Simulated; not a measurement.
# NaBe2: from a guess to a relaxed structure

Where does this trial cell of NaBe2 go when cell and atoms are let free?

Method: DFT PBE, scalar-relativistic, plane waves, PAW.

## (1) The structure to begin with

It takes space group P-3m1 (No. 164, trigonal). Conventional cell: a = 2.722 Å, b = 2.722 Å, c = 4.869 Å, α = 90.00°, β = 90.00°, γ = 120.00°. Na (site symmetry -3m) is surrounded by 6 Be at 1.99 Å. Be (site symmetry 3m) has 3 Na at 1.99 Å in its first shell of neighbours.

As a file:

```xyz
3
Lattice="2.7217 0.0000 0.0000 -1.3609 2.3571 0.0000 0.0000 0.0000 4.8690" Properties=species:S:1:pos:R:3 pbc="T T T"
Na    0.0000    0.0000    0.0000
Be    0.0000    1.5714    1.2172
Be    1.3609    0.7857    3.6517
```

The cell is invented: species swapped into a database cell of TiBr2 (P-3m1, No. 164), with Na on the Ti sites and Be on the Br sites. Its size is a rough estimate.

## (2) Probe: one point on a coarse mesh

input.yaml

```yaml
crystal:
  lattice:
    - [2.72173114, 0.0, 0.0]
    - [-1.36086557, 2.35708831, 0.0]
    - [0.0, 0.0, 4.86896632]
  atoms:
    - { symbol: Na, position: [0.0, 0.0, 0.0] }
    - { symbol: Be, position: [0.33333333, 0.66666667, 0.25] }
    - { symbol: Be, position: [0.66666667, 0.33333333, 0.75] }
basis:
  ecutwfc: 420
kpoints:
  mp_grid: { grid: [6, 6, 4] }
hamiltonian:
  xc: pbe
scf:
  occupations: { method: gaussian, width: 0.1 }
  lower_state_search: "off"
output:
  forces: true
  stress: true
  eigenvalues: true
```

Started as:

```sh
$ dft run input.yaml --threads 1 --pin off --max-ram 2560MiB --backend cpu --events-out ev --progress --plain --runs-dir out
```

What it wrote, shortened:

```text
Warning: RAYON_NUM_THREADS=1 ignored (pool sized by the plan → 1); use --threads N
[...]
Pseudopotentials: kind: paw
Pseudopotential: Na, paw, valence charge 9, recommended cutoff 420 eV (normal), Na.paw
Pseudopotential: Be, paw, valence charge 2, recommended cutoff 420 eV (normal), Be.paw
Functional definition: PBE
[...]
Crystal: 3 atoms, lattice volume = 31.236 Å³
Basis set: ecut = 420 eV, 635 PW (Γ), exchange–correlation on 40×40×72 points (8 copies of the dense FFT grid, shifted against one another)
Bands: 11, of which v1, the nominal top of the filled ones, is band 7 counted from 1 (6 counted from 0)
Symmetry: 12 space group operations
Space group: P-3m1 (ITA 164), of the structure as read, at distance tolerance 3.1e-5 Å
k-points: 24 of 144
[...]
SCF iter   1: F=—  HF=-1662.548865 eV  |F-HF|=—  |Δ(HF+E_count)|=         —  Δρ=1.23e-2  dr2=1.31e-1  ethr=1.77e-3  ⟨swp⟩=5.4  Hψ=1688  notcnv=0
[...]
SCF iter   7: F=-1662.515068 eV  HF=-1662.515068 eV  |F-HF|=6.69e-9  |Δ(HF+E_count)|=   2.09e-7  Δρ=5.48e-6  dr2=5.10e-9  ethr=7.69e-10  ⟨swp⟩=5.1  Hψ=943  notcnv=0
the search or the solves at the SCF's close seem to have found levels that the self-consistency loop had missed (the run counts 1). By its estimate they hold under 1e-12 electrons; where the run keeps them, the occupations were computed again with them
[...]
SCF converged after 7 iterations
Free energy (F): -1662.515068 eV
[...]
E sigma→0 (E₀):  -1662.511158 eV
Entropy (-TS):   -0.007818 eV (-2.606 meV/atom)
Fermi energy:    8.255334 eV
[...]
--- Forces (eV/Å), atoms counted from 1 ---
  atom   1  Na    -0.00000000     0.00000000     0.00000000
  atom   2  Be     0.00000000     0.00000000     6.71492347
  atom   3  Be    -0.00000000    -0.00000000    -6.71492347
[...]
--- Stress (GPa, compression-positive) ---
       53.419997       0.000000       0.000000
        0.000000      53.419997       0.000000
        0.000000      -0.000000      65.050094
  P = ⅓ Tr σ = 57.2967 GPa (572.967 kbar)
--- Band table (eV; the first three rows and the last of 24) ---
  k-point 0: bands = ["-45.8199", "-17.9102", "-17.5094", "-17.5094", "-0.7479", "4.1815", "5.0561", "15.9066", "15.9066", "16.2617", "18.2970"]
[...]
```

It took 1.6 s on 1 thread of Arm Neoverse N1, shared host; peak memory 0.26 GiB.

The probe gives pressure 57.3 GPa, largest force 6.71 eV/Å, gap on this mesh none (metal). A cheap, loose relaxation comes first.

## (3) Rough relaxation on the coarse mesh

input.yaml, as its differences from that of step 2:

```diff
@@ -22 +22,6 @@
   eigenvalues: true
+relax:
+  adjacent_minimum: "off"
+  f_tol: 0.04
+  max_steps: 70
+  cell: { stress_tol: 0.4 }
```

Started as:

```sh
$ dft run input.yaml --threads 1 --pin off --max-ram 2560MiB --backend cpu --events-out ev --progress --plain --runs-dir out
```

What it wrote:

```text
Warning: RAYON_NUM_THREADS=1 ignored (pool sized by the plan → 1); use --threads N
Engine: dft, aarch64-unknown-linux-gnu
[... 4 set-up lines as earlier in the session ...]
  parameter kappa = 0.804
  parameter beta = 0.06672455060314922
  exchange = pbe_x(kappa = kappa, mu = beta*pi^2/3)
  correlation = pbe_c(beta = beta)
Crystal: 3 atoms, lattice volume = 31.236 Å³
Basis set: ecut = 420 eV, 635 PW (Γ), exchange–correlation on 40×40×72 points (8 copies of the dense FFT grid, shifted against one another)
Bands: 11, of which v1, the nominal top of the filled ones, is band 7 counted from 1 (6 counted from 0)
[... 2 set-up lines as earlier in the session ...]
k-points: 24 of 144
Non-local potential: Na, projectors of the file, l = 0: 3, l = 1: 2, l = 2: 1
Non-local potential: Be, projectors of the file, l = 0: 2, l = 1: 2, l = 2: 1
PAW form: soft (Blöchl's): semilocal exchange-correlation on the pseudo side does not see the compensation charge
PAW one-centre angular grid: Na, 110 points (default); XC on 64 Gauss nodes
PAW one-centre angular grid: Be, 110 points (default); XC on 64 Gauss nodes
Initial density: superposition of atomic densities (neutral atoms: chi_scale 0, normalization atom), corrected by the library's trained network
Initial wavefunctions: pseudopotential atomic-orbital guess
Functional: x = pbe(κ = 0.804, μ = 0.2195149727645171), c = pbe(β = 0.06672455060314922)
SCF iter   1: F=—  HF=-1662.548865 eV  |F-HF|=—  |Δ(HF+E_count)|=         —  Δρ=1.23e-2  dr2=1.31e-1  ethr=1.77e-3  ⟨swp⟩=5.4  Hψ=1688  notcnv=0
preconditioner: auto → none  [metal: Δε(μ)=0.045 eV  Ē_g=7.552 eV  σ=0.100 eV  W_gap=0.24  n_scr=2 (ndim 8)  ℏωp=14.9 eV  f_vac=0.000  D(μ)=1.66/eV (n_scr^D=22)  sad-step TF]
SCF iter   2: F=—  HF=-1662.529009 eV  |F-HF|=—  |Δ(HF+E_count)|=   1.99e-2  Δρ=7.47e-3  dr2=5.43e-2  ethr=1.01e-3  ⟨swp⟩=1.0  Hψ=456  notcnv=0
SCF iter   3: F=—  HF=-1662.516473 eV  |F-HF|=—  |Δ(HF+E_count)|=   1.25e-2  Δρ=3.30e-3  dr2=1.77e-3  ethr=4.18e-4  ⟨swp⟩=2.7  Hψ=459  notcnv=0
SCF iter   4: F=—  HF=-1662.515188 eV  |F-HF|=—  |Δ(HF+E_count)|=   1.29e-3  Δρ=6.53e-4  dr2=1.09e-4  ethr=1.36e-5  ⟨swp⟩=2.1  Hψ=373  notcnv=0  defer=1
SCF iter   5: F=—  HF=-1662.515154 eV  |F-HF|=—  |Δ(HF+E_count)|=   3.33e-5  Δρ=2.90e-4  dr2=1.37e-5  ethr=8.37e-7  ⟨swp⟩=2.0  Hψ=406  notcnv=0  defer=1
SCF iter   6: F=—  HF=-1662.515068 eV  |F-HF|=—  |Δ(HF+E_count)|=   8.66e-5  Δρ=3.81e-5  dr2=3.44e-7  ethr=1.05e-7  ⟨swp⟩=2.2  Hψ=390  notcnv=0  defer=3
SCF iter   7: F=-1662.515068 eV  HF=-1662.515068 eV  |F-HF|=6.68e-9  |Δ(HF+E_count)|=   2.10e-7  Δρ=5.47e-6  dr2=5.09e-9  ethr=7.69e-10  ⟨swp⟩=5.1  Hψ=943  notcnv=0
the search or the solves at the SCF's close seem to have found levels that the self-consistency loop had missed (the run counts 1). By its estimate they hold under 1e-12 electrons; where the run keeps them, the occupations were computed again with them
SCF 1 converged in 7 iterations: F = -1662.515068 eV  dr2 = 5.09e-9
relax step   1: F+E_penalty+E_count = -1662.51506750 eV  Δ(F+E_penalty+E_count) = +0.000e0 eV  max|allowed force component| = 6.715e0 eV/Å  Δτ_max = 0.0000 Å  P = +57.297 GPa  Ω = 31.236 Å³  (7 SCF iters, dr2 threshold 1.00e-7 eV, accepted)
Crystal: 3 atoms, lattice volume = 31.644 Å³
Basis set: ecut = 420 eV, 615 PW (Γ), exchange–correlation on 40×40×72 points (8 copies of the dense FFT grid, shifted against one another)
Initial density: handed on by an earlier stage of this run
Initial wavefunctions: those handed on with the density
iter 1 solved again at ethr=2.38e-3 eV; its pass at ethr=3.10e-3 eV (dr2=3.09e-1 eV) is discarded
SCF iter   1: F=—  HF=-1665.047752 eV  |F-HF|=—  |Δ(HF+E_count)|=         —  Δρ=1.74e-2  dr2=3.12e-1  ethr=2.38e-3  ⟨swp⟩=1.0  Hψ=2343  notcnv=0
preconditioner: auto → none  [insulator: Δε(μ)=0.178 eV  Ē_g=7.654 eV  σ=0.100 eV  W_gap=0.70  n_scr=2 (ndim 8)  ℏωp=14.8 eV  f_vac=0.000  D(μ)=1.48/eV (n_scr^D=10)  ε∞_Penn≈4.7]
SCF iter   2: F=—  HF=-1664.986401 eV  |F-HF|=—  |Δ(HF+E_count)|=   6.14e-2  Δρ=7.91e-3  dr2=7.88e-2  ethr=2.38e-3  ⟨swp⟩=2.0  Hψ=415  notcnv=0
SCF iter   3: F=—  HF=-1664.965554 eV  |F-HF|=—  |Δ(HF+E_count)|=   2.08e-2  Δρ=3.13e-3  dr2=2.67e-3  ethr=6.06e-4  ⟨swp⟩=2.0  Hψ=475  notcnv=0  defer=4
SCF iter   4: F=—  HF=-1664.965246 eV  |F-HF|=—  |Δ(HF+E_count)|=   3.08e-4  Δρ=5.36e-4  dr2=1.13e-4  ethr=2.06e-5  ⟨swp⟩=1.6  Hψ=291  notcnv=0  defer=4
SCF iter   5: F=—  HF=-1664.965247 eV  |F-HF|=—  |Δ(HF+E_count)|=   1.09e-6  Δρ=4.93e-5  dr2=5.27e-7  ethr=8.69e-7  ⟨swp⟩=2.6  Hψ=391  notcnv=0  defer=4
SCF iter   6: F=-1664.965247 eV  HF=-1664.965247 eV  |F-HF|=1.83e-9  |Δ(HF+E_count)|=   3.82e-7  Δρ=9.26e-6  dr2=2.14e-8  ethr=2.31e-9  ⟨swp⟩=5.8  Hψ=1308  notcnv=0
SCF 2 converged in 6 iterations: F = -1664.965247 eV  dr2 = 2.14e-8
relax step   2: F+E_penalty+E_count = -1664.96524744 eV  Δ(F+E_penalty+E_count) = -2.450e0 eV  max|allowed force component| = 5.779e0 eV/Å  Δτ_max = 0.1944 Å  P = +40.961 GPa  Ω = 31.644 Å³  energy of the carried Pulay correction = -1.052e-4 eV  (6 SCF iters, dr2 threshold 3.00e-7 eV, accepted)
Crystal: 3 atoms, lattice volume = 33.454 Å³
Basis set: ecut = 420 eV, 665 PW (Γ), exchange–correlation on 40×40×72 points (8 copies of the dense FFT grid, shifted against one another)
iter 1 solved again at ethr=1.92e-3 eV; its pass at ethr=3.10e-3 eV (dr2=2.49e-1 eV) is discarded
SCF iter   1: F=—  HF=-1667.306538 eV  |F-HF|=—  |Δ(HF+E_count)|=         —  Δρ=1.58e-2  dr2=2.54e-1  ethr=1.92e-3  ⟨swp⟩=1.0  Hψ=2332  notcnv=0
preconditioner: auto → none  [metal: Δε(μ)=0.017 eV  Ē_g=7.845 eV  σ=0.100 eV  W_gap=0.10  n_scr=2 (ndim 8)  ℏωp=14.4 eV  f_vac=0.000  D(μ)=0.97/eV (n_scr^D=2)]
SCF iter   2: F=—  HF=-1667.250222 eV  |F-HF|=—  |Δ(HF+E_count)|=   5.63e-2  Δρ=5.38e-3  dr2=4.13e-2  ethr=1.92e-3  ⟨swp⟩=2.0  Hψ=406  notcnv=0
SCF iter   3: F=—  HF=-1667.237619 eV  |F-HF|=—  |Δ(HF+E_count)|=   1.26e-2  Δρ=2.59e-3  dr2=1.81e-3  ethr=3.18e-4  ⟨swp⟩=1.8  Hψ=460  notcnv=0  defer=3
SCF iter   4: F=—  HF=-1667.237319 eV  |F-HF|=—  |Δ(HF+E_count)|=   2.99e-4  Δρ=4.37e-4  dr2=5.85e-5  ethr=1.39e-5  ⟨swp⟩=1.0  Hψ=258  notcnv=0  defer=3
SCF iter   5: F=—  HF=-1667.237263 eV  |F-HF|=—  |Δ(HF+E_count)|=   5.57e-5  Δρ=5.73e-5  dr2=7.51e-7  ethr=4.50e-7  ⟨swp⟩=2.9  Hψ=438  notcnv=0  defer=3
SCF iter   6: F=-1667.237264 eV  HF=-1667.237264 eV  |F-HF|=9.59e-9  |Δ(HF+E_count)|=   4.68e-7  Δρ=6.73e-6  dr2=1.89e-8  ethr=2.31e-9  ⟨swp⟩=5.9  Hψ=1330  notcnv=0
SCF 3 converged in 6 iterations: F = -1667.237264 eV  dr2 = 1.89e-8
relax step   3: F+E_penalty+E_count = -1667.23726381 eV  Δ(F+E_penalty+E_count) = -2.272e0 eV  max|allowed force component| = 3.840e0 eV/Å  Δτ_max = 0.1948 Å  P = +24.360 GPa  Ω = 33.454 Å³  energy of the carried Pulay correction = -5.558e-4 eV  (6 SCF iters, dr2 threshold 3.00e-7 eV, accepted)
[... from here on, the SCF cycles and remarks between the steps are left out ...]
relax step   4: F+E_penalty+E_count = -1668.59704152 eV  Δ(F+E_penalty+E_count) = -1.360e0 eV  max|allowed force component| = 1.080e0 eV/Å  Δτ_max = 0.1949 Å  P = +15.772 GPa  Ω = 35.375 Å³  energy of the carried Pulay correction = -1.007e-3 eV  (6 SCF iters, dr2 threshold 3.00e-7 eV, accepted)
relax step   5: F+E_penalty+E_count = -1668.96734887 eV  Δ(F+E_penalty+E_count) = -3.703e-1 eV  max|allowed force component| = 8.164e-1 eV/Å  Δτ_max = 0.0214 Å  P = +7.172 GPa  Ω = 39.418 Å³  energy of the carried Pulay correction = -1.878e-3 eV  (6 SCF iters, dr2 threshold 3.00e-7 eV, accepted)
relax step   6: F+E_penalty+E_count = -1669.19442560 eV  Δ(F+E_penalty+E_count) = -2.271e-1 eV  max|allowed force component| = 9.389e-2 eV/Å  Δτ_max = 0.0615 Å  P = +4.428 GPa  Ω = 41.306 Å³  energy of the carried Pulay correction = -2.253e-3 eV  (5 SCF iters, dr2 threshold 3.00e-7 eV, accepted)
relax step   7: F+E_penalty+E_count = -1669.35033783 eV  Δ(F+E_penalty+E_count) = -1.559e-1 eV  max|allowed force component| = 1.843e-1 eV/Å  Δτ_max = 0.0013 Å  P = +3.007 GPa  Ω = 41.468 Å³  energy of the carried Pulay correction = -2.284e-3 eV  (5 SCF iters, dr2 threshold 3.00e-7 eV, accepted)
relax step   8: F+E_penalty+E_count = -1669.46299960 eV  Δ(F+E_penalty+E_count) = -1.127e-1 eV  max|allowed force component| = 1.885e-1 eV/Å  Δτ_max = 0.0089 Å  P = +1.366 GPa  Ω = 41.208 Å³  energy of the carried Pulay correction = -2.233e-3 eV  (5 SCF iters, dr2 threshold 3.00e-7 eV, accepted)
relax step   9: F+E_penalty+E_count = -1669.63339387 eV  Δ(F+E_penalty+E_count) = -1.704e-1 eV  max|allowed force component| = 1.809e-1 eV/Å  Δτ_max = 0.0191 Å  P = -0.928 GPa  Ω = 40.485 Å³  energy of the carried Pulay correction = -2.092e-3 eV  (6 SCF iters, dr2 threshold 3.00e-7 eV, accepted)
relax step  10: F+E_penalty+E_count = -1669.80068224 eV  Δ(F+E_penalty+E_count) = -1.673e-1 eV  max|allowed force component| = 9.097e-2 eV/Å  Δτ_max = 0.0193 Å  P = -1.434 GPa  Ω = 38.537 Å³  energy of the carried Pulay correction = -1.697e-3 eV  (6 SCF iters, dr2 threshold 3.00e-7 eV, accepted)
relax step  11: F+E_penalty+E_count = -1669.77856486 eV  Δ(F+E_penalty+E_count) = +2.212e-2 eV  max|allowed force component| = 2.012e-1 eV/Å  Δτ_max = 0.0330 Å  P = +3.203 GPa  Ω = 34.972 Å³  energy of the carried Pulay correction = -9.150e-4 eV  (6 SCF iters, dr2 threshold 3.00e-7 eV, rejected (line search))
relax step  12: F+E_penalty+E_count = -1669.81855522 eV  Δ(F+E_penalty+E_count) = -1.787e-2 eV  max|allowed force component| = 2.149e-2 eV/Å  Δτ_max = 0.0131 Å  P = +0.063 GPa  Ω = 37.002 Å³  energy of the carried Pulay correction = -1.370e-3 eV  (7 SCF iters, accepted)
relax step  13: F+E_penalty+E_count = -1669.81873708 eV  Δ(F+E_penalty+E_count) = -1.819e-4 eV  max|allowed force component| = 2.079e-2 eV/Å  Δτ_max = 0.0025 Å  P = +0.375 GPa  Ω = 36.976 Å³  energy of the carried Pulay correction = -1.365e-3 eV  (4 SCF iters, dr2 threshold 3.00e-7 eV, accepted)
relax step  14: F+E_penalty+E_count = -1669.81892632 eV  Δ(F+E_penalty+E_count) = -1.892e-4 eV  max|allowed force component| = 6.833e-3 eV/Å  Δτ_max = 0.0001 Å  P = -0.093 GPa  Ω = 37.191 Å³  energy of the carried Pulay correction = -1.411e-3 eV  (4 SCF iters, dr2 threshold 3.00e-7 eV, accepted)
relax step  15: F+E_penalty+E_count = -1669.90832469 eV  Δ(F+E_penalty+E_count) = -8.940e-2 eV  max|allowed force component| = 3.286e-3 eV/Å  Δτ_max = 0.0000 Å  P = +2.314 GPa  Ω = 37.191 Å³  stress off target by 6.42e0 GPa  SCF on the basis re-selected at this cell (its energy is not comparable with the rows above)  (8 SCF iters)
relax step  16: F+E_penalty+E_count = -1669.93117107 eV  Δ(F+E_penalty+E_count) = -2.285e-2 eV  max|allowed force component| = 8.406e-3 eV/Å  Δτ_max = 0.0063 Å  P = +0.463 GPa  Ω = 38.356 Å³  energy of the carried Pulay correction = -1.794e-4 eV  (5 SCF iters, dr2 threshold 3.00e-7 eV, accepted)
relax step  17: F+E_penalty+E_count = -1669.93267850 eV  Δ(F+E_penalty+E_count) = -1.507e-3 eV  max|allowed force component| = 2.316e-3 eV/Å  Δτ_max = 0.0039 Å  P = -0.098 GPa  Ω = 38.785 Å³  energy of the carried Pulay correction = -2.584e-4 eV  (5 SCF iters, dr2 threshold 3.00e-7 eV, accepted)
Basis set: ecut = 420 eV, 761 PW (Γ), exchange–correlation on 36×36×96 points (8 copies of the dense FFT grid, shifted against one another)
iter 1 solved again at ethr=3.42e-8 eV; its pass at ethr=3.10e-3 eV (dr2=4.45e-6 eV) is discarded
SCF iter   1: F=—  HF=-1669.932690 eV  |F-HF|=—  |Δ(HF+E_count)|=         —  Δρ=3.78e-4  dr2=1.62e-6  ethr=3.42e-8  ⟨swp⟩=3.4  Hψ=2469  notcnv=0
preconditioner: auto → none  [insulator: Δε(μ)=0.191 eV  Ē_g=8.254 eV  σ=0.100 eV  W_gap=0.82  n_scr=4 (ndim 8)  ℏωp=13.3 eV  f_vac=0.000  D(μ)=0.42/eV (n_scr^D=2)  ε∞_Penn≈3.6]
SCF iter   2: F=—  HF=-1669.932858 eV  |F-HF|=—  |Δ(HF+E_count)|=   1.68e-4  Δρ=1.90e-4  dr2=1.45e-6  ethr=1.24e-8  ⟨swp⟩=2.1  Hψ=369  notcnv=0
SCF iter   3: F=—  HF=-1669.932889 eV  |F-HF|=—  |Δ(HF+E_count)|=   3.06e-5  Δρ=1.24e-4  dr2=3.24e-7  ethr=1.12e-8  ⟨swp⟩=1.5  Hψ=281  notcnv=0
SCF iter   4: F=—  HF=-1669.932908 eV  |F-HF|=—  |Δ(HF+E_count)|=   1.90e-5  Δρ=5.39e-5  dr2=5.52e-8  ethr=2.49e-9  ⟨swp⟩=1.8  Hψ=303  notcnv=0
SCF iter   5: F=—  HF=-1669.932912 eV  |F-HF|=—  |Δ(HF+E_count)|=   4.19e-6  Δρ=1.17e-5  dr2=3.12e-9  ethr=4.25e-10  ⟨swp⟩=2.0  Hψ=357  notcnv=0
SCF iter   6: F=-1669.932912 eV  HF=-1669.932912 eV  |F-HF|=2.48e-9  |Δ(HF+E_count)|=   2.04e-7  Δρ=1.28e-6  dr2=2.64e-11  ethr=1.48e-11  ⟨swp⟩=4.0  Hψ=738  notcnv=0
SCF 18 converged in 6 iterations: F = -1669.932912 eV  dr2 = 2.64e-11
relax step  18: F+E_penalty+E_count = -1669.93291196 eV  Δ(F+E_penalty+E_count) = -2.335e-4 eV  max|allowed force component| = 2.459e-3 eV/Å  Δτ_max = 0.0000 Å  P = -0.103 GPa  Ω = 38.785 Å³  stress off target by 2.41e-1 GPa  SCF on the basis re-selected at this cell (its energy is not comparable with the rows above)  (6 SCF iters)
basis re-selected at this cell: Δ(F+E_penalty+E_count) = -2.335e-4 eV, ΔP = -0.005 GPa vs the last step (what re-selecting the basis moved, of the pressure what is left beyond the Pulay correction that the steps carried, after the strain that the cell walked since its last selection, with what the two solves' SCF thresholds leave and, on support functions, any second-order correction that the steps lacked; it is no measure of the basis error at this ecutwfc). The dense FFT grid was sized anew with the basis: this SCF ran on 18×18×48 points, the steps before it on 18×18×45, so part of this shift can come from that change (see relax.cell in the input reference). This SCF's stress stands 2.41e-1 GPa from its target on what of the cell is left free (relax.cell.stress_tol is 4.00e-1 GPa) and its largest allowed force component is 2.46e-3 eV/Å (relax.f_tol is 4.00e-2 eV/Å): within both
SCF converged after 6 iterations
Free energy (F): -1669.932912 eV
Harris-Foulkes:  -1669.932912 eV  (|F-HF|=2.48e-9)
Internal energy: -1669.930799 eV  (E = F + TS)
E sigma→0 (E₀):  -1669.931856 eV
Entropy (-TS):   -0.002113 eV (-0.704 meV/atom)
Fermi energy:    5.841130 eV
--- Per-component energies (eV) ---
  E_band       = -202.672053
  E_kinetic    = 157.832329
  E_local      = -1585.366706  (includes V_loc(G=0)·N_el)
  E_nonlocal   = 124.258571
  E_hartree    = 615.832384
  E_xc         = -76.507694
  E_vxc        = -89.120213  (∫ρ·V_xc dr)
  E_paw        = -381.817119  (= ΣΔE_a)
  E_vpaw       = -41.940882  (= ΣTr[D̂ρ^β])
  E_aug_tail   = -0.000019  (compensation charges beyond the density's cutoff)
  E_ewald      = -524.162546
  E_smearing   = -0.002113  (= −TS)
  E_closure    = -0.000000  (closes the sum)
  Σ components = -1669.932912   (vs F -1669.932912, Δ=0.00e0)
--- Forces (eV/Å), atoms counted from 1 ---
  atom   1  Na    -0.00000000    -0.00000000     0.00000000
  atom   2  Be     0.00000000     0.00000000    -0.00245888
  atom   3  Be    -0.00000000    -0.00000000     0.00245888
  max |Σ_I F_I| component: 5.55e-17 eV/Å
--- Stress (GPa, compression-positive) ---
       -0.033855       0.000000      -0.000000
        0.000000      -0.033855       0.000000
       -0.000000       0.000000      -0.240658
  P = ⅓ Tr σ = -0.1028 GPa (-1.028 kbar)
--- Band table (eV; the first three rows and the last of 24) ---
  k-point 0: bands = ["-48.0391", "-19.8183", "-19.6284", "-19.6284", "-2.6313", "0.9494", "1.7009", "8.7378", "11.3945", "18.1793", "18.1793"]
  k-point 1: bands = ["-48.0391", "-19.8183", "-19.6284", "-19.6284", "-2.5706", "0.2538", "2.7431", "7.3376", "13.1797", "18.1880", "18.1880"]
  k-point 2: bands = ["-48.0391", "-19.8183", "-19.6284", "-19.6284", "-2.5023", "-0.1237", "3.7144", "6.1069", "15.6274", "16.7650", "18.1967"]
  k-point 23: bands = ["-47.8897", "-20.1509", "-20.1509", "-19.6468", "5.0106", "5.3820", "5.3820", "8.9023", "9.0150", "9.0150", "12.2680"]
--- Relaxed structure (16 steps of the walk, 15 accepted, 2 SCFs on fresh bases) ---
  F+E_penalty+E_count = -1669.93291196 eV   max|allowed force component| = 2.459e-3 eV/Å   (the final SCF, on the basis selected at the relaxed cell)
  cell:  # Å, volume = 38.7848 Å³
    - [2.56130973949982, 5.104262468138506e-33, 6.912291387329084e-17]
    - [-1.28065486974991, 2.2181593013673466, -3.456145693664542e-17]
    - [1.2365554209532095e-16, 4.96257088756623e-34, 6.826632947642792]
  atoms:
    - { symbol: Na, position: [-1.727726000604728e-33, 4.176187161608684e-34, -1.662647816636591e-18] }
    - { symbol: Be, position: [0.33333333333333337, 0.6666666666666666, 0.3774825698773326] }
    - { symbol: Be, position: [0.6666666666666666, 0.3333333333333333, 0.6225174301226674] }
```

Wall time 25 s (1 thread of Arm Neoverse N1, shared host); peak memory 0.28 GiB.

Step by step:

```csv
step,E - E(step 1) (eV/cell),largest force component (eV/Å),pressure (GPa),volume (Å³)
1,0.0000,6.7149,57.30,31.24
2,-2.4502,5.7791,40.96,31.64
3,-4.7222,3.8400,24.36,33.45
4,-6.0820,1.0801,15.77,35.37
5,-6.4523,0.8164,7.17,39.42
6,-6.6794,0.0939,4.43,41.31
7,-6.8353,0.1843,3.01,41.47
8,-6.9479,0.1885,1.37,41.21
9,-7.1183,0.1809,-0.93,40.49
10,-7.2856,0.0910,-1.43,38.54
11,-7.2635,0.2012,3.20,34.97
12,-7.3035,0.0215,0.06,37.00
13,-7.3037,0.0208,0.37,36.98
14,-7.3039,0.0068,-0.09,37.19
15,-7.3933,0.0033,2.31,37.19
16,-7.4161,0.0084,0.46,38.36
17,-7.4176,0.0023,-0.10,38.78
18,-7.4178,0.0025,-0.10,38.78
```

Step 1 is the start. Steps 15, 18 each repeat the geometry before them on a plane-wave basis chosen anew, so the energy can jump there without any move. Step 11 was tried and not accepted.

|  | before | after | change |
| --- | --- | --- | --- |
| a (Å) | 2.722 | 2.561 | -5.9 % |
| b (Å) | 2.722 | 2.561 | -5.9 % |
| c (Å) | 4.869 | 6.827 | +40.2 % |
| volume (Å³/atom) | 10.41 | 12.93 | +24.2 % |
| shortest distance (Å) | 1.988 | 2.233 | +12.3 % |
| space group (0.01 Å) | P-3m1 | P-3m1 | same |

Forces and stress were held to the start's 12 operations: a distortion of lower symmetry was not tested.

[end of part 1 of 2]
